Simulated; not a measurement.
# AgCl (CsCl type): how the settings move a single-point run

Aim: see which settings change the result for AgCl (CsCl type), by how much, and at what cost.

Computed with an electronic-structure code (reference: DFT, PBEsol, all-electron PAW with datasets made for the crystal, scalar-relativistic, unless a step's input says otherwise).

1 further run of the same task is left out (set aside as unsound or not needed). Runs told in other sessions of the task aren't counted.

## 1. The structure to begin with

The structure is cubic, space group Pm-3m (No. 221). Conventional cell: a = 3.331 Å, b = 3.331 Å, c = 3.331 Å, α = 90.00°, β = 90.00°, γ = 90.00°. Ag (site symmetry m-3m) has 8 Cl at 2.88 Å in its first shell of neighbours. Cl (site symmetry m-3m) has 8 Ag at 2.88 Å in its first shell of neighbours.

As a file:

```
CELL_PARAMETERS angstrom
3.33073 0.00000 0.00000
0.00000 3.33073 0.00000
0.00000 0.00000 3.33073
ATOMIC_POSITIONS crystal
Ag 0.00000 0.00000 0.00000
Cl 0.50000 0.50000 0.50000
```

## 2. The reference run

Contents of input.yaml:

```yaml
crystal:
  lattice:
    - [3.3307327798, 0.0, 0.0]
    - [0.0, 3.3307327798, 0.0]
    - [0.0, 0.0, 3.3307327798]
  atoms:
    - { symbol: Ag, position: [0.0, 0.0, 0.0] }
    - { symbol: Cl, position: [0.5, 0.5, 0.5] }
kpoints:
  mp_grid: { grid: [13, 13, 13] }
scf:
  occupations: { method: fermi_dirac, width: 0.08 }
hamiltonian:
  xc: pbesol
  pseudopotentials: { kind: all_electron, datasets: crystal }
output:
  forces: true
  stress: true
  eigenvalues: true
```

The run is started by

```
> dft run input.yaml --threads 1 --pin off --max-ram 2048MiB --backend cpu --events-out ev --progress --plain --runs-dir out
```

The main lines of its log:

```text
[...]
Basis set: ecut = 260 eV, 365 PW (Γ), exchange–correlation on 36×36×36 points (8 copies of the dense FFT grid, shifted against one another)
[...]
k-points: 84 of 2197
[...]
SCF iter   1: F=—  HF=-157128.136895 eV  |F-HF|=—  |Δ(HF+E_count)|=         —  Δρ=3.08e-2  dr2=7.99e-1  ethr=3.69e-3  ⟨swp⟩=3.4  Hψ=5853  notcnv=0
preconditioner: auto → none  [insulator: Δε(μ)=0.302 eV  Ē_g=11.254 eV  σ=0.080 eV  W_gap=0.62  n_scr=6 (ndim 8)  ℏωp=25.9 eV  f_vac=0.000  D(μ)=0.02/eV (n_scr^D=0)  ε∞_Penn≈6.3]
SCF iter   2: F=—  HF=-157127.927691 eV  |F-HF|=—  |Δ(HF+E_count)|=   2.09e-1  Δρ=2.07e-2  dr2=1.43e-1  ethr=3.69e-3  ⟨swp⟩=3.1  Hψ=3023  notcnv=0
[...]
SCF iter   7: F=—  HF=-157127.876786 eV  |F-HF|=—  |Δ(HF+E_count)|=   2.49e-6  Δρ=1.03e-5  dr2=6.67e-8  ethr=3.15e-8  ⟨swp⟩=2.0  Hψ=1856  notcnv=0
SCF iter   8: F=-157127.876786 eV  HF=-157127.876786 eV  |F-HF|=1.89e-9  |Δ(HF+E_count)|=   5.82e-9  Δρ=2.88e-6  dr2=2.49e-9  ethr=3.70e-10  ⟨swp⟩=3.0  Hψ=2429  notcnv=0
[...]
SCF converged after 8 iterations
Free energy (F): -157127.876791 eV
[...]
E sigma→0 (E₀):  -157127.876623 eV
[...]
Fermi energy:    11.407827 eV
[...]
  P = ⅓ Tr σ = 0.0269 GPa (0.269 kbar)
[...]
```

It took 6.3 s on 1 thread of Arm Neoverse V2, shared host; peak memory 0.45 GiB.

## 3. Changing settings: starting moments, mp_grid.shift [0.5, 0.5, 0.5], occupations.width 0.001, spin_polarized true

Contents of input.yaml:

```yaml
crystal:
  lattice:
    - [3.3307327798, 0.0, 0.0]
    - [0.0, 3.3307327798, 0.0]
    - [0.0, 0.0, 3.3307327798]
  atoms:
    - { symbol: Ag, position: [0.0, 0.0, 0.0], spin: -2.0 }
    - { symbol: Cl, position: [0.5, 0.5, 0.5], spin: 4.0 }
kpoints:
  mp_grid: { grid: [13, 13, 13], shift: [0.5, 0.5, 0.5] }
scf:
  occupations: { method: fermi_dirac, width: 0.001 }
hamiltonian:
  xc: pbesol
  pseudopotentials: { kind: all_electron, datasets: crystal }
output:
  forces: true
  stress: true
  eigenvalues: true
magnetization:
  spin_polarized: true
```

The run is started by

```
> dft run input.yaml --threads 1 --pin off --max-ram 2048MiB --backend cpu --events-out ev --progress --plain --runs-dir out
```

Log:

```text
hamiltonian.pseudopotentials.datasets: crystal makes datasets for this crystal and solves the spheres of its atoms anew in each pass: cutoff 260.0 eV, the density's 1040.0 eV; for an error of 0.50 meV an atom under PBE, 1.0 meV for the cell; an energy difference from a run of another recipe may be off by several times the error for the cell, under r2SCAN by more, where some 0.1 meV an atom stays at smaller errors; Cl in spheres of 1.376 Å, 7 of its electrons in bands; Ag in spheres of 1.376 Å, 19 of its electrons in bands
Engine: dft
Pseudopotentials: kind: all_electron
Pseudopotential: Ag, paw, valence charge 19, recommended cutoff 260 eV (normal), Koelling and Harmon's equation, gaussian nucleus
Pseudopotential: Cl, paw, valence charge 7, recommended cutoff 260 eV (normal), Koelling and Harmon's equation, gaussian nucleus
Functional definition: PBEsol
  exchange = pbesol_x
  correlation = pbesol_c
a search for the magnetic state begins, with frozen cores and fixed partial waves. It gives no result and prints no iterations
the search for the magnetic state of this step took 14 SCF iterations with frozen cores. It stayed in its first state, in which the spheres begin
Crystal: 2 atoms, lattice volume = 36.950 Å³
Basis set: ecut = 260 eV, 365 PW (Γ), exchange–correlation on 36×36×36 points (8 copies of the dense FFT grid, shifted against one another)
Bands: 20, of which v1, the nominal top of the filled ones, is band 13 counted from 1 (12 counted from 0)
Symmetry: 48 space group operations
Space group: Pm-3m (ITA 221), of the structure as read, at distance tolerance 3.3e-5 Å
Magnetic group: BNS 221.92 (UNI 1594), of the structure as read, at distance tolerance 3.3e-5 Å
k-points: 84 of 2197
Non-local potential: Ag, projectors of the file, l = 0: 2, l = 1: 2, l = 2: 2
Non-local potential: Cl, projectors of the file, l = 0: 1, l = 1: 1
PAW form: soft (Blöchl's): semilocal exchange-correlation on the pseudo side does not see the compensation charge
PAW one-centre angular grid: Ag, 590 points (default); XC on its mesh's 1875 points in the sphere
PAW one-centre angular grid: Cl, 110 points (default); XC on its mesh's 1981 points in the sphere
Initial density: read from a saved state, or passed on in memory by an earlier SCF of this step, an earlier step, the calling program or the single point that the run made first
Starting moments: Σ|m| = 6 μB on 2 of 2 sites; this step starts from the density that it was given
Initial wavefunctions: pseudopotential atomic-orbital guess
Functional: x = pbesol(κ = 0.804, μ = 0.12345679012345678), c = pbesol(β = 0.046)
iter 1 solved again at ethr=1.17e-5 eV; its pass at ethr=1.00e-1 eV (dr2=1.23e-2 eV) is discarded
SCF iter   1: F=—  HF=-157127.860687 eV  |F-HF|=—  |Δ(HF+E_count)|=         —  Δρ=4.35e-3 (↑4.35e-3 ↓4.35e-3)  dr2=3.08e-3  dr2_m=5.34e-12  M=0.000 μB ∫|m|=0.000 μB  β_m=0.30  ethr=1.17e-5  ⟨swp⟩=4.7  Hψ=30218  notcnv=0
preconditioner: auto → none  [insulator: Δε(μ)=0.782 eV  Ē_g=14.785 eV  σ=0.001 eV  W_gap=1.00  n_scr=6 (ndim 8)  ℏωp=25.9 eV  f_vac=0.000  D(μ)=0.00/eV (n_scr^D=0)  ε∞_Penn≈4.1]
SCF iter   2: F=—  HF=-157127.867675 eV  |F-HF|=—  |Δ(HF+E_count)|=   6.99e-3  Δρ=3.00e-3 (↑3.00e-3 ↓3.00e-3)  dr2=8.03e-4  dr2_m=3.06e-12  M=0.000 μB ∫|m|=0.000 μB  β_m=0.65  ethr=1.17e-5  ⟨swp⟩=3.3  Hψ=7086  notcnv=0  defer=64
SCF iter   3: F=—  HF=-157127.876113 eV  |F-HF|=—  |Δ(HF+E_count)|=   8.44e-3  Δρ=7.29e-4 (↑7.29e-4 ↓7.29e-4)  dr2=1.36e-3  dr2_m=4.58e-14  M=0.000 μB ∫|m|=0.000 μB  β_m=0.61  ethr=3.09e-6  ⟨swp⟩=3.5  Hψ=8860  notcnv=0  defer=36
SCF iter   4: F=—  HF=-157127.876797 eV  |F-HF|=—  |Δ(HF+E_count)|=   6.84e-4  Δρ=3.53e-4 (↑3.53e-4 ↓3.53e-4)  dr2=2.12e-4  dr2_m=1.27e-14  M=0.000 μB ∫|m|=0.000 μB  β_m=0.61  ethr=3.09e-6  ⟨swp⟩=3.3  Hψ=10624  notcnv=0  defer=12
SCF iter   5: F=—  HF=-157127.876766 eV  |F-HF|=—  |Δ(HF+E_count)|=   3.17e-5  Δρ=1.78e-4 (↑1.78e-4 ↓1.78e-4)  dr2=4.93e-5  dr2_m=2.08e-15  M=0.000 μB ∫|m|=0.000 μB  β_m=0.57  ethr=8.17e-7  ⟨swp⟩=3.3  Hψ=8894  notcnv=0  defer=12
SCF iter   6: F=—  HF=-157127.876745 eV  |F-HF|=—  |Δ(HF+E_count)|=   2.09e-5  Δρ=6.86e-5 (↑6.86e-5 ↓6.86e-5)  dr2=7.48e-6  dr2_m=1.13e-15  M=0.000 μB ∫|m|=0.000 μB  β_m=0.60  ethr=1.90e-7  ⟨swp⟩=3.2  Hψ=7920  notcnv=0  defer=14
iter 7 solved again at ethr=1.78e-9 eV; its pass at ethr=2.88e-8 eV (dr2=4.62e-7 eV) is discarded
SCF iter   7: F=—  HF=-157127.876745 eV  |F-HF|=—  |Δ(HF+E_count)|=   1.87e-7  Δρ=1.72e-5 (↑1.72e-5 ↓1.72e-5)  dr2=4.53e-7  dr2_m=1.47e-16  M=0.000 μB ∫|m|=0.000 μB  β_m=0.80  ethr=1.78e-9  ⟨swp⟩=2.2  Hψ=12692  notcnv=0  defer=24
SCF iter   8: F=-157127.876745 eV  HF=-157127.876745 eV  |F-HF|=1.31e-9  |Δ(HF+E_count)|=   2.33e-8  Δρ=1.56e-6 (↑1.56e-6 ↓1.56e-6)  dr2=2.94e-9  dr2_m=5.00e-18  M=0.000 μB ∫|m|=0.000 μB  ethr=1.74e-9  ⟨swp⟩=3.2  Hψ=6650  notcnv=0  defer=10
WARN: the starting moments were not kept: the SCF closed with an absolute magnetisation of 2.1e-9 μB, where they sum to 6 μB in size (2 sites). That is at most 0.1 of that sum. Measured as dr2_m measures the in/out step, that magnetisation stands 7.3e-19 eV from none, at or under the dr2_threshold of 6.2e-8 eV: it is no larger than a step whose dr2_m would equal this threshold. The system may hold no moment; this SCF shows only that its start led to no more than that. This SCF took its magnetisation from a saved state (the deck's checkpoint.read, a session's seed or a resume), or from the single point or search that the run made first, and not from the starting moments. Where the run's atoms have moved since that state, how it is taken is a key of its own (checkpoint.density_extrapolation: follow_atoms, where typed, takes the whole of its magnetisation to them with its atoms, but for some exceptions; the density_extrapolation keyword of a session's seed is the same key). To be rid of a resumed run's state, run its deck in a fresh run directory. To be rid of the state of a single point that the run made first, give starting moments in the input or, where a deck that gives them still makes one, type scf.lower_state_search: off. To try another start, run it without that state. A second SCF, from the converged charge density, with the starting moments and any scf.initial_density.shell_occupations laid on it anew, would have followed, and was not run: the deck does not ask for one (magnetization.retry_lost_moments is false, the default). To let it run, set magnetization.retry_lost_moments: true and run the deck again, where that key's refused combinations let it; where memory then withholds it, that run's warning says so.
SCF 1 converged in 8 iterations: F = -157127.876752 eV  dr2 = 2.94e-9
  Residual-converged pass: ⟨swp⟩=2.1  Hψ=5318  notcnv=0  max |occ|·‖R‖ = 5.3e-6 eV (tolerance 5.3e-6 eV)  dr2=2.68e-9  dr2_m=5.12e-18  dr2_onsite=1.52e-8  max |Δocc| = 0.0e0
SCF converged after 8 iterations
Magnetization: 0.0000 μB (13.0000 up, 13.0000 down)
Absolute magnetization: 0.0000 μB (∫|ρ↑−ρ↓|)
Spin contamination: -0.0061 ħ² per cell (⟨S²⟩ above its minimum at these occupations)
Per-site moments (μB) at R_I (Å): [(1.5724056889641747e-10, 1.189855920216299), (5.222252132804418e-10, 1.189855920216299)]
Free energy (F): -157127.876752 eV
Harris-Foulkes:  -157127.876752 eV  (|F-HF|=1.31e-9)
Internal energy: -157127.876752 eV  (E = F + TS)
E sigma→0 (E₀):  -157127.876752 eV
Past the cutoff: the bands carry plane waves up to 1.75 times it, of which those up to 1.5 times it add -0.000191 eV an atom, each by itself; the spheres take 0.000281 eV an atom off the energy for waves past 1.75 times it
By the cutoff:   a pressure is off by up to 0.007 GPa (1.2 times the spheres' own share and the shells' term, over an atom's volume, and 0.004 GPa: a bound that held against runs at twice the plane waves)
Past the cutoffs: a stress includes 0.0002 GPa for waves and charges beyond them, in addition to the slope of what the spheres take
In the spheres:  the bands' charges fall short by 1.0e-6 e at most (sound up to 1e-3)
Fermi energy:    11.357446 eV
--- Per-component energies (eV) ---
  The terms above E_closure are by the made datasets' own strengths, without shells solved beside the bands.
--- Forces (eV/Å), atoms counted from 1 ---
  atom   1  Ag    -0.00000000    -0.00000000     0.00000000
  atom   2  Cl     0.00000000    -0.00000000    -0.00000000
  max |Σ_I F_I| component: 3.01e-30 eV/Å
--- Stress (GPa, compression-positive) ---
        0.026410       0.000000       0.000000
        0.000000       0.026410       0.000000
        0.000000       0.000000       0.026410
  P = ⅓ Tr σ = 0.0264 GPa (0.264 kbar)
--- Band table (eV; the first three rows and the last of 168) ---
  k-point 0 ↑: bands = ["-78.7850", "-42.3303", "-42.3303", "-42.3303", "-4.1706", "7.7886", "7.7886", "8.6190", "8.8521", "8.8521", "9.2716", "9.2716", "9.3000", "11.7359", "20.0608", "20.0608", "24.4595", "24.9958"]
  k-point 1 ↑: bands = ["-78.7850", "-42.3320", "-42.3302", "-42.3302", "-4.1103", "7.5915", "7.8070", "8.3164", "8.5324", "8.8575", "9.0048", "9.5925", "9.6442", "12.3185", "20.0399", "20.1855", "23.5774", "24.0181"]
  k-point 2 ↑: bands = ["-78.7848", "-42.3350", "-42.3300", "-42.3300", "-3.9996", "6.9990", "7.8360", "8.1589", "8.2495", "8.7753", "8.9688", "9.9480", "10.0297", "13.0621", "20.0012", "20.1146", "22.7311", "22.9512"]
  k-point 83 ↓: bands = ["-78.7832", "-42.3426", "-42.3426", "-42.3426", "-2.7229", "5.9512", "5.9512", "5.9512", "9.3612", "9.3612", "10.8116", "10.8116", "10.8116", "15.2667", "15.2667", "15.2667", "18.0677", "29.1415"]
```

Wall time 29 s (1 thread of Arm Neoverse V2, shared host); peak memory 0.69 GiB.

Changing the spin polarisation, k-point mesh and smearing moves the energy by -0.1 meV/atom (σ→0 values), and the gap on the mesh goes from 0.47 to 0.76 eV. The moments died out, so spin adds nothing to this shift. A gap read on a mesh depends on which points the mesh holds, and a coarse mesh shifts the density too. Cost: 29 s against 6.3 s.

## 4. Side by side

```
                                                                                             run     ending        energy change  pressure (GPa)  gap (eV)  force (eV/Å)  cycles   time
                                                                                       reference  converged                    0             0.0      0.47          0.00       8  6.3 s
1: starting moments, mp_grid.shift [0.5, 0.5, 0.5], occupations.width 0.001, spin_polarized true  converged  -0.1 meV/atom (σ→0)             0.0      0.76          0.00       8   29 s
```

Residual by cycle in the longest SCF loop of each run; runs are numbered as in the table. The quantity is the density residual dr2, in eV.

```
cycle  reference    run 1
    1      0.799  0.00308
    2      0.143   8.0e-4
    3    0.00689  0.00136
    4     6.8e-4   2.1e-4
    5     1.8e-5   4.9e-5
    6     5.7e-6   7.5e-6
    7     6.7e-8   4.5e-7
    8     2.5e-9   2.9e-9
```

**Reading.** Changing the spin polarisation, k-point mesh and smearing moves the energy by -0.1 meV/atom (σ→0 values), and the gap on the mesh goes from 0.47 to 0.76 eV. The moments died out, so spin adds nothing to this shift. A gap read on a mesh depends on which points the mesh holds, and a coarse mesh shifts the density too. Cost: 29 s against 6.3 s.

These are semilocal Kohn-Sham gaps, which aren't the measured quantity. Such gaps usually fall short of the measured ones.
